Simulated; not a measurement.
# In2GePb: the cost of one run

Program: an electronic-structure code. Level of theory: DFT PBEsol, scalar-relativistic, plane waves, PAW. These are calculated values, not measurements.

### Step 1. The system as given

It takes space group P4mm (No. 99, tetragonal). The conventional cell has a = 3.305 Å, b = 3.305 Å, c = 10.608 Å, α = 90.00°, β = 90.00°, γ = 90.00°. In (site symmetry 4mm) is surrounded by 8 In at 3.30 to 3.52 Å and 4 Sn at 3.51 Å. Around In (site symmetry 4mm) lie 8 In at 3.30 to 3.52 Å and 4 Pb at 3.57 Å. Around Sn (site symmetry 4mm) lie 4 Sn at 3.30 Å and 4 In at 3.51 Å and 4 Pb at 3.54 Å. Pb (site symmetry 4mm) is surrounded by 4 Pb at 3.30 Å and 4 Sn at 3.54 Å and 4 In at 3.57 Å.

As a file:

```cif
data_structure
_symmetry_space_group_name_H-M 'P 1'
_symmetry_Int_Tables_number 1
_cell_length_a 3.3048
_cell_length_b 3.3048
_cell_length_c 10.6079
_cell_angle_alpha 90.000
_cell_angle_beta 90.000
_cell_angle_gamma 90.000
_cell_volume 115.86
loop_
_atom_site_label
_atom_site_type_symbol
_atom_site_fract_x
_atom_site_fract_y
_atom_site_fract_z
_atom_site_occupancy
In1 In 0.00000 0.00000 0.49868 1
In2 In 0.50000 0.50000 0.74719 1
Sn1 Sn 0.50000 0.50000 0.25241 1
Pb1 Pb 0.00000 0.00000 0.00172 1
```

The structure comes from the Materials Project (structure only).

### Step 2. Substitution of an element, cell strained: Sn → Ge, first probe

The change: Ge takes all sites of Sn, and lengths are scaled by 0.980 as a first guess of the size; strain xx, yy, zz, yz, xz, xy = +1.5, +1.5, +1.5, +0.0, +0.0, +0.0 %.

input.yaml reads:

```yaml
crystal:
  lattice:
    - [3.2885078636, 0.0, 0.0]
    - [0.0, 3.2885078636, 0.0]
    - [0.0, 0.0, 10.5554608087]
  atoms:
    - { symbol: In, position: [0.0, 0.0, 0.498677] }
    - { symbol: In, position: [0.5, 0.5, 0.747195] }
    - { symbol: Ge, position: [0.5, 0.5, 0.252408] }
    - { symbol: Pb, position: [0.0, 0.0, 0.00172] }
basis:
  ecutwfc: 420
kpoints:
  mp_grid: { grid: [6, 6, 2] }
hamiltonian:
  xc: pbesol
scf:
  occupations: { method: gaussian, width: 0.1 }
output:
  forces: true
  stress: true
  eigenvalues: true
```

On the command line:

```bash
$ dft run input.yaml --threads 1 --pin off --max-ram 1331MiB --backend cpu --events-out ev --progress --plain --runs-dir out
```

Q: Estimate wall time and peak memory on 1 thread of an Arm CPU, shared host.

About 8.4 s, with a peak of 0.36 GiB.
